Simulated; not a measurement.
# Si2Ni: relaxing cell and atoms, part 2 of 4

Aim: for Si2Ni, 4 runs in a chain (relaxing cell and atoms).

DFT PBE, scalar-relativistic, plane waves, PAW. The steps go on from the part before.

**3. Relaxing cell and atoms**

It takes the final geometry of step 2: the cell is strained.

Contents of input.yaml:

```yaml
crystal:
  lattice:
    - [3.868867107, 0.0, 0.0]
    - [-1.9344335535, 3.3505371985, 0.0]
    - [0.0, 0.0, 9.3980167239]
  atoms:
    - { symbol: Si, position: [0.6666666667, 0.3333333333, 0.0833112362] }
    - { symbol: Ni, position: [0.0, 0.0, 0.1666666667] }
    - { symbol: Si, position: [0.3333333333, 0.6666666667, 0.2500220971] }
    - { symbol: Si, position: [0.0, 0.0, 0.4166445695] }
    - { symbol: Ni, position: [0.3333333333, 0.6666666667, 0.5] }
    - { symbol: Si, position: [0.6666666667, 0.3333333333, 0.5833554305] }
    - { symbol: Si, position: [0.3333333333, 0.6666666667, 0.7499779029] }
    - { symbol: Ni, position: [0.6666666667, 0.3333333333, 0.8333333333] }
    - { symbol: Si, position: [0.0, 0.0, 0.9166887638] }
scf:
  occupations: { method: methfessel_paxton, width: 0.1 }
output:
  forces: true
  stress: true
  eigenvalues: true
kpoints:
  mp_grid: { grid: [18, 18, 6] }
hamiltonian:
  xc: pbe
relax:
  f_tol: 0.005
  adjacent_minimum: "off"
  cell: { stress_tol: 0.03, fix: [a, b, alpha, beta, gamma] }
```

On the command line:

```
$ dft run input.yaml --threads 4 --pin off --max-ram 10240MiB --backend cpu --events-out ev --progress --plain --runs-dir out
```

Log:

```text
Warning: RAYON_NUM_THREADS=4 ignored (pool sized by the plan → 4); use --threads N
Engine: dft, x86_64-unknown-linux-gnu
Pseudopotentials: kind: paw
Pseudopotential: Si, paw, valence charge 4, recommended cutoff 420 eV (normal), Si.paw
Pseudopotential: Ni, paw, valence charge 18, recommended cutoff 420 eV (normal), Ni.paw
Functional definition: PBE
  parameter kappa = 0.804
  parameter beta = 0.06672455060314922
  exchange = pbe_x(kappa = kappa, mu = beta*pi^2/3)
  correlation = pbe_c(beta = beta)
Crystal: 9 atoms, lattice volume = 121.824 Å³
Basis set: ecut = 420 eV, 2407 PW (Γ), exchange–correlation on 54×54×128 points (8 copies of the dense FFT grid, shifted against one another)
Bands: 48, of which v1, the nominal top of the filled ones, is band 39 counted from 1 (38 counted from 0)
Symmetry: 36 space group operations
Space group: R-3m (ITA 166), of the structure as read, at distance tolerance 5.0e-5 Å
k-points: 202 of 1944
Non-local potential: Si, projectors of the file, l = 0: 2, l = 1: 2, l = 2: 2
Non-local potential: Ni, projectors of the file, l = 0: 3, l = 1: 2, l = 2: 3, l = 3: 1
PAW form: soft (Blöchl's): semilocal exchange-correlation on the pseudo side does not see the compensation charge
PAW one-centre angular grid: Si, 110 points (default); XC on 64 Gauss nodes
PAW one-centre angular grid: Ni, 590 points (default); XC on 64 Gauss nodes
Initial density: superposition of atomic densities (neutral atoms: chi_scale 0, normalization atom), corrected by the library's trained network
Initial wavefunctions: pseudopotential atomic-orbital guess
Functional: x = pbe(κ = 0.804, μ = 0.2195149727645171), c = pbe(β = 0.06672455060314922)
SCF iter   1: F=—  HF=-21337.215850 eV  |F-HF|=—  |Δ(HF+E_count)|=         —  Δρ=9.26e-3  dr2=7.50e-2  ethr=1.77e-3  ⟨swp⟩=7.8  Hψ=41727  notcnv=0  defer=5
preconditioner: auto → Kerker (q_TF=auto, 2.533 Å⁻¹)  [metal: Δε(μ)=0.003 eV  Ē_g=7.242 eV  σ=0.100 eV  W_gap=0.03  n_scr=36 (ndim 8)  ℏωp=24.7 eV  f_vac=0.000  D(μ)=2.51/eV (n_scr^D=10)]
SCF iter   2: F=—  HF=-21337.209081 eV  |F-HF|=—  |Δ(HF+E_count)|=   6.77e-3  S|Δr|=    0.00e0  Δρ=3.90e-3  dr2=1.58e-2  ethr=9.62e-5  ⟨swp⟩=2.0  Hψ=12091  notcnv=0  defer=40
SCF iter   3: F=—  HF=-21337.207512 eV  |F-HF|=—  |Δ(HF+E_count)|=   1.57e-3  S|Δr|=    0.00e0  Δρ=5.68e-4  dr2=2.38e-4  ethr=2.03e-5  ⟨swp⟩=2.1  Hψ=12038  notcnv=0  defer=40
SCF iter   4: F=—  HF=-21337.207636 eV  |F-HF|=—  |Δ(HF+E_count)|=   1.24e-4  S|Δr|=    0.00e0  Δρ=1.98e-4  dr2=7.02e-5  ethr=3.06e-7  ⟨swp⟩=2.0  Hψ=16818  notcnv=0  defer=40
SCF iter   5: F=—  HF=-21337.207629 eV  |F-HF|=—  |Δ(HF+E_count)|=   6.63e-6  S|Δr|=    0.00e0  Δρ=2.41e-4  dr2=5.01e-5  ethr=9.00e-8  ⟨swp⟩=2.0  Hψ=14596  notcnv=0  defer=40
SCF iter   6: F=—  HF=-21337.207630 eV  |F-HF|=—  |Δ(HF+E_count)|=   7.26e-7  S|Δr|=    0.00e0  Δρ=4.40e-5  dr2=3.44e-6  ethr=6.42e-8  ⟨swp⟩=2.1  Hψ=12020  notcnv=0  defer=40
SCF iter   7: F=—  HF=-21337.207632 eV  |F-HF|=—  |Δ(HF+E_count)|=   1.97e-6  S|Δr|=    0.00e0  Δρ=1.28e-5  dr2=2.48e-7  ethr=4.40e-9  ⟨swp⟩=2.0  Hψ=14186  notcnv=0  defer=40
SCF iter   8: F=-21337.207632 eV  HF=-21337.207632 eV  |F-HF|=2.70e-9  |Δ(HF+E_count)|=   1.66e-7  S|Δr|=    0.00e0  Δρ=2.20e-6  dr2=7.08e-9  ethr=1.28e-10  ⟨swp⟩=9.9  Hψ=40765  notcnv=0
SCF 1 converged in 8 iterations: F = -21337.207632 eV  dr2 = 7.08e-9
relax step   1: F+E_penalty+E_count = -21337.20763236 eV  Δ(F+E_penalty+E_count) = +0.000e0 eV  max|allowed force component| = 6.612e-2 eV/Å  Δτ_max = 0.0000 Å  P = -0.866 GPa  Ω = 121.824 Å³  fix = [a, b, alpha, beta, gamma]  reactions: a -1.593, b -1.593 GPa  (8 SCF iters, dr2 threshold 1.00e-7 eV, accepted)
Crystal: 9 atoms, lattice volume = 121.868 Å³
Initial density: handed on by an earlier stage of this run
Initial wavefunctions: those handed on with the density
iter 1 solved again at ethr=4.27e-8 eV; its pass at ethr=3.10e-3 eV (dr2=3.33e-5 eV) is discarded
SCF iter   1: F=—  HF=-21337.208507 eV  |F-HF|=—  |Δ(HF+E_count)|=         —  Δρ=1.97e-4  dr2=3.80e-5  ethr=4.27e-8  ⟨swp⟩=2.7  Hψ=43364  notcnv=0
preconditioner: auto → Kerker (q_TF=auto, 2.533 Å⁻¹)  [metal: Δε(μ)=0.003 eV  Ē_g=7.265 eV  σ=0.100 eV  W_gap=0.03  n_scr=36 (ndim 8)  ℏωp=24.7 eV  f_vac=0.002  D(μ)=2.49/eV (n_scr^D=10)]
SCF iter   2: F=—  HF=-21337.208457 eV  |F-HF|=—  |Δ(HF+E_count)|=   4.99e-5  S|Δr|=    0.00e0  Δρ=1.09e-4  dr2=1.43e-5  ethr=4.27e-8  ⟨swp⟩=1.0  Hψ=9724  notcnv=0
SCF iter   3: F=—  HF=-21337.208453 eV  |F-HF|=—  |Δ(HF+E_count)|=   3.69e-6  S|Δr|=    0.00e0  Δρ=3.26e-5  dr2=8.67e-7  ethr=1.83e-8  ⟨swp⟩=2.1  Hψ=14658  notcnv=0
SCF iter   4: F=-21337.208453 eV  HF=-21337.208453 eV  |F-HF|=3.35e-8  |Δ(HF+E_count)|=   1.74e-7  S|Δr|=    0.00e0  Δρ=7.57e-6  dr2=6.16e-8  ethr=1.11e-9  ⟨swp⟩=5.9  Hψ=40987  notcnv=0
SCF 2 converged in 4 iterations: F = -21337.208453 eV  dr2 = 6.16e-8
relax step   2: F+E_penalty+E_count = -21337.20845323 eV  Δ(F+E_penalty+E_count) = -8.209e-4 eV  max|allowed force component| = 3.920e-2 eV/Å  Δτ_max = 0.0022 Å  P = -0.923 GPa  Ω = 121.868 Å³  energy of the carried Pulay correction = -1.142e-5 eV  fix = [a, b, alpha, beta, gamma]  reactions: a -1.555, b -1.555 GPa  (4 SCF iters, dr2 threshold 8.65e-7 eV, accepted)
Crystal: 9 atoms, lattice volume = 121.922 Å³
iter 1 solved again at ethr=8.94e-8 eV; its pass at ethr=3.10e-3 eV (dr2=6.97e-5 eV) is discarded
SCF iter   1: F=—  HF=-21337.208954 eV  |F-HF|=—  |Δ(HF+E_count)|=         —  Δρ=2.88e-4  dr2=7.93e-5  ethr=8.94e-8  ⟨swp⟩=2.8  Hψ=43301  notcnv=0
preconditioner: auto → Kerker (q_TF=auto, 2.533 Å⁻¹)  [metal: Δε(μ)=0.005 eV  Ē_g=7.261 eV  σ=0.100 eV  W_gap=0.04  n_scr=36 (ndim 8)  ℏωp=24.7 eV  f_vac=0.002  D(μ)=2.47/eV (n_scr^D=10)]
SCF iter   2: F=—  HF=-21337.208898 eV  |F-HF|=—  |Δ(HF+E_count)|=   5.67e-5  S|Δr|=    0.00e0  Δρ=1.61e-4  dr2=3.02e-5  ethr=8.94e-8  ⟨swp⟩=1.0  Hψ=9717  notcnv=0
SCF iter   3: F=—  HF=-21337.208890 eV  |F-HF|=—  |Δ(HF+E_count)|=   7.44e-6  S|Δr|=    0.00e0  Δρ=4.22e-5  dr2=1.48e-6  ethr=3.87e-8  ⟨swp⟩=2.1  Hψ=14664  notcnv=0
SCF iter   4: F=-21337.208890 eV  HF=-21337.208890 eV  |F-HF|=8.04e-8  |Δ(HF+E_count)|=   2.74e-7  S|Δr|=    0.00e0  Δρ=1.15e-5  dr2=1.40e-7  ethr=3.73e-10  ⟨swp⟩=7.1  Hψ=44414  notcnv=0
SCF 3 converged in 4 iterations: F = -21337.208890 eV  dr2 = 1.40e-7
relax step   3: F+E_penalty+E_count = -21337.20888979 eV  Δ(F+E_penalty+E_count) = -4.366e-4 eV  max|allowed force component| = 2.063e-4 eV/Å  Δτ_max = 0.0033 Å  P = -0.989 GPa  Ω = 121.922 Å³  energy of the carried Pulay correction = -2.535e-5 eV  fix = [a, b, alpha, beta, gamma]  reactions: a -1.489, b -1.489 GPa  (4 SCF iters, dr2 threshold 2.91e-7 eV, accepted)
Initial wavefunctions: pseudopotential atomic-orbital guess (no wavefunctions were taken with the density)
iter 1 solved again at ethr=3.59e-6 eV; its pass at ethr=3.10e-3 eV (dr2=2.80e-3 eV) is discarded
SCF iter   1: F=—  HF=-21337.208956 eV  |F-HF|=—  |Δ(HF+E_count)|=         —  Δρ=1.21e-5  dr2=1.59e-7  ethr=3.59e-6  ⟨swp⟩=2.9  Hψ=62215  notcnv=0
eigensolver tolerance schedule: the retry pair's looser diagonalisation over-reported the residual by 17600.62 of it (diagonalisation noise at an unbounded share of the residual, at the tolerance the schedule requests for it); recorded, not acted on — ethr = c·dr2/N_el stays at c = 1.0e-1
preconditioner: auto → Kerker (q_TF=auto, 2.533 Å⁻¹)  [metal: Δε(μ)=0.006 eV  Ē_g=7.261 eV  σ=0.100 eV  W_gap=0.05  n_scr=36 (ndim 8)  ℏωp=24.7 eV  f_vac=0.002  D(μ)=2.47/eV (n_scr^D=10)]
SCF iter   2: F=—  HF=-21337.208913 eV  |F-HF|=—  |Δ(HF+E_count)|=   4.31e-5  S|Δr|=    0.00e0  Δρ=4.66e-6  dr2=2.91e-8  ethr=2.04e-10  ⟨swp⟩=3.1  Hψ=24251  notcnv=0
SCF iter   3: F=—  HF=-21337.208913 eV  |F-HF|=—  |Δ(HF+E_count)|=   5.88e-9  S|Δr|=    0.00e0  Δρ=2.98e-6  dr2=1.33e-8  ethr=3.73e-11  ⟨swp⟩=1.6  Hψ=12506  notcnv=0
SCF iter   4: F=—  HF=-21337.208913 eV  |F-HF|=—  |Δ(HF+E_count)|=   4.09e-9  S|Δr|=    0.00e0  Δρ=6.68e-7  dr2=8.34e-10  ethr=1.71e-11  ⟨swp⟩=2.1  Hψ=12889  notcnv=0
SCF iter   5: F=—  HF=-21337.208913 eV  |F-HF|=—  |Δ(HF+E_count)|=  4.58e-10  S|Δr|=    0.00e0  Δρ=2.30e-7  dr2=6.25e-11  ethr=1.07e-12  ⟨swp⟩=2.0  Hψ=14976  notcnv=0
SCF iter   6: F=-21337.208913 eV  HF=-21337.208913 eV  |F-HF|=3.64e-12  |Δ(HF+E_count)|=  2.55e-11  S|Δr|=    0.00e0  Δρ=1.02e-7  dr2=9.80e-12  ethr=1.00e-12  ⟨swp⟩=5.9  Hψ=37499  notcnv=0
SCF 4 converged in 6 iterations: F = -21337.208913 eV  dr2 = 9.80e-12
relax step   4: F+E_penalty+E_count = -21337.20891281 eV  Δ(F+E_penalty+E_count) = -2.303e-5 eV  max|allowed force component| = 1.912e-4 eV/Å  Δτ_max = 0.0000 Å  P = -0.989 GPa  Ω = 121.922 Å³  fix = [a, b, alpha, beta, gamma]  reactions: a -1.489, b -1.489 GPa  stress off target by 1.16e-2 GPa on what of the cell is left free  SCF on the basis re-selected at this cell (its energy is not comparable with the rows above)  (6 SCF iters)
basis re-selected at this cell: Δ(F+E_penalty+E_count) = -2.303e-5 eV, ΔP = +0.001 GPa vs the last step (what re-selecting the basis moved, of the pressure what is left beyond the Pulay correction that the steps carried, after the strain that the cell walked since its last selection, with what the two solves' SCF thresholds leave and, on support functions, any second-order correction that the steps lacked; it is no measure of the basis error at this ecutwfc). This SCF's stress stands 1.16e-2 GPa from its target on what of the cell is left free (relax.cell.stress_tol is 3.00e-2 GPa) and its largest allowed force component is 1.91e-4 eV/Å (relax.f_tol is 5.00e-3 eV/Å): within both
SCF converged after 6 iterations
Stability not checked: this state was not tested for a lower state beside it, because cold or Methfessel-Paxton smearing, or corrected tetrahedra, fill the levels in a way that the test cannot read (fill_not_monotonic; see scf.lower_state_search)
Free energy (F): -21337.208913 eV
Harris-Foulkes:  -21337.208913 eV  (|F-HF|=3.64e-12)
Internal energy: -21337.208913 eV  (E = F + TS)
E sigma→0 (E₀):  -21337.208913 eV
Entropy (-TS):   0.000000 eV (0.000 meV/atom)
Fermi energy:    12.756740 eV
--- Per-component energies (eV) ---
  E_band       = -1060.479870
  E_kinetic    = 1106.321959
  E_local      = -14829.997639  (includes V_loc(G=0)·N_el)
  E_nonlocal   = 2039.108697
  E_hartree    = 6409.514847
  E_xc         = -595.839964
  E_vxc        = -622.806906  (∫ρ·V_xc dr)
  E_paw        = -7954.571171  (= ΣΔE_a)
  E_vpaw       = -1572.137608  (= ΣTr[D̂ρ^β])
  E_aug_tail   = 0.001545  (compensation charges beyond the density's cutoff)
  E_ewald      = -7511.747188
  E_smearing   = 0.000000  (= −TS)
  E_closure    = 0.000000  (closes the sum)
  Σ components = -21337.208913   (vs F -21337.208913, Δ=0.00e0)
--- Forces (eV/Å), atoms counted from 1 ---
  atom   1  Si     0.00000000    -0.00000000     0.00019123
  atom   2  Ni     0.00000000    -0.00000000     0.00000000
  atom   3  Si     0.00000000     0.00000000    -0.00019123
  atom   4  Si     0.00000000    -0.00000000     0.00019123
  atom   5  Ni     0.00000000    -0.00000000     0.00000000
  atom   6  Si     0.00000000     0.00000000    -0.00019123
  atom   7  Si     0.00000000    -0.00000000     0.00019123
  atom   8  Ni    -0.00000000    -0.00000000     0.00000000
  atom   9  Si     0.00000000     0.00000000    -0.00019123
  max |Σ_I F_I| component: 1.11e-16 eV/Å
--- Stress (GPa, compression-positive) ---
       -1.488864       0.000000       0.000000
        0.000000      -1.488864       0.000000
        0.000000      -0.000000       0.011565
  P = ⅓ Tr σ = -0.9887 GPa (-9.887 kbar)
--- Band table (eV; the first three rows and the last of 202) ---
  k-point 0: bands = ["-91.7197", "-91.7197", "-91.7197", "-52.1157", "-52.1157", "-52.1157", "-52.1157", "-52.1156", "-52.1156", "-52.1122", "-52.1122", "-52.1115", "-0.8164", "0.7733", "0.7733", "4.9801", "4.9801", "7.7491", "7.7491", "7.7799", "8.0937", "8.0937", "8.0937", "8.0937", "9.4077", "9.4077", "9.4077", "9.4077", "9.4348", "9.4348", "9.7356", "9.7356", "12.0577", "12.0577", "12.0577", "12.0577", "12.2574", "14.0674", "14.0674", "14.4435", "14.4435", "14.5164", "14.8178", "14.8178", "14.8178", "14.8178", "15.0430", "15.0430"]
  k-point 1: bands = ["-91.7197", "-91.7197", "-91.7197", "-52.1157", "-52.1157", "-52.1157", "-52.1157", "-52.1156", "-52.1156", "-52.1123", "-52.1120", "-52.1116", "-0.7711", "0.2972", "1.3210", "4.2196", "5.7158", "7.6807", "7.7637", "7.7637", "8.0275", "8.0275", "8.1386", "8.1386", "9.3610", "9.3610", "9.4257", "9.4257", "9.4316", "9.4903", "9.4903", "10.1796", "11.7092", "11.7092", "12.2630", "12.4584", "12.4584", "13.8183", "13.8577", "14.1728", "14.1728", "14.2623", "14.6617", "14.6617", "15.0453", "15.0453", "15.3173", "15.3173"]
  k-point 2: bands = ["-91.7197", "-91.7197", "-91.7197", "-52.1157", "-52.1157", "-52.1157", "-52.1157", "-52.1156", "-52.1156", "-52.1123", "-52.1119", "-52.1116", "-0.6357", "-0.0991", "1.9184", "3.4834", "6.3860", "7.3966", "7.8057", "7.8057", "7.9485", "7.9485", "8.1623", "8.1623", "9.2555", "9.3536", "9.3536", "9.4019", "9.4019", "9.5782", "9.5782", "10.7671", "11.4586", "11.4586", "12.0787", "12.8821", "12.8821", "13.2845", "13.5398", "13.7470", "13.7470", "14.3899", "14.5719", "14.5719", "15.2416", "15.3364", "15.3364", "15.6543"]
  k-point 201: bands = ["-91.7197", "-91.7197", "-91.7197", "-52.1162", "-52.1162", "-52.1162", "-52.1161", "-52.1161", "-52.1161", "-52.1119", "-52.1119", "-52.1119", "3.3220", "3.3220", "3.3220", "3.6069", "3.6069", "3.6069", "6.8870", "6.8870", "6.8870", "6.9161", "6.9161", "6.9161", "8.8234", "8.8234", "8.8234", "9.3025", "9.3025", "9.3025", "9.5075", "9.5075", "9.5075", "9.9742", "9.9742", "9.9742", "10.6012", "10.6012", "10.6012", "14.4348", "14.4348", "14.4348", "14.9147", "14.9147", "14.9147", "18.3861", "18.3861", "18.3861"]
--- Relaxed structure (3 steps of the walk, 3 accepted, 1 SCFs on fresh bases) ---
  F+E_penalty+E_count = -21337.20891281 eV   max|allowed force component| = 1.912e-4 eV/Å   (the final SCF, on the basis selected at the relaxed cell)
  cell:  # Å, volume = 121.9222 Å³
    - [3.8688671069838296, -3.4297767283504827e-112, -4.256430240607307e-126]
    - [-1.9344335534919148, 3.350537198514004, 1.5704285123080107e-125]
    - [-1.0339461521728708e-125, 3.807990342191002e-125, 9.405557087577996]
  atoms:
    - { symbol: Si, position: [0.6666666666666666, 0.3333333333333333, 0.08390172126669732] }
    - { symbol: Ni, position: [1.044087113556148e-35, -1.8450764716463584e-35, 0.16666666666666666] }
    - { symbol: Si, position: [0.3333333333333333, 0.6666666666666666, 0.249431612066636] }
    - { symbol: Si, position: [7.190238786132688e-34, 1.0225981521701544e-33, 0.41723505460003063] }
    - { symbol: Ni, position: [0.3333333333333333, 0.6666666666666666, 0.5] }
    - { symbol: Si, position: [0.6666666666666666, 0.3333333333333333, 0.5827649453999691] }
    - { symbol: Si, position: [0.3333333333333333, 0.6666666666666666, 0.7505683879333639] }
    - { symbol: Ni, position: [0.6666666666666666, 0.3333333333333333, 0.8333333333333333] }
    - { symbol: Si, position: [-9.484495297811896e-34, -1.4107738560126764e-33, 0.9160982787333026] }
```

It took 85 s on 4 threads of Intel Xeon Platinum 8259CL at 2.50GHz (Skylake/Cascade Lake), shared host; peak memory 1.2 GiB.

Relaxation path:

| step | E - E(step 1) (eV/cell) | largest force component (eV/Å) | pressure (GPa) | volume (Å³) |
| --- | --- | --- | --- | --- |
| 1 | 0.0000 | 0.0661 | -0.87 | 121.82 |
| 2 | -0.0008 | 0.0392 | -0.92 | 121.87 |
| 3 | -0.0013 | 0.0002 | -0.99 | 121.92 |
| 4 | -0.0013 | 0.0002 | -0.99 | 121.92 |

Step 1 is the start. Step 4 repeats the geometry before it on a plane-wave basis chosen anew for that cell, so its energy need not be comparable with the rows above.

|  | before | after | change |
| --- | --- | --- | --- |
| a (Å) | 3.869 | 3.869 | 0.0 % |
| b (Å) | 3.869 | 3.869 | 0.0 % |
| c (Å) | 9.398 | 9.406 | +0.1 % |
| volume (Å³/atom) | 13.54 | 13.55 | +0.1 % |
| shortest distance (Å) | 2.349 | 2.357 | +0.3 % |
| space group (0.01 Å) | R-3m | R-3m | same |

The run keeps the 36 symmetry operations of the start, so it could not have lowered the symmetry.

(Part 2 of 4 ends here.)
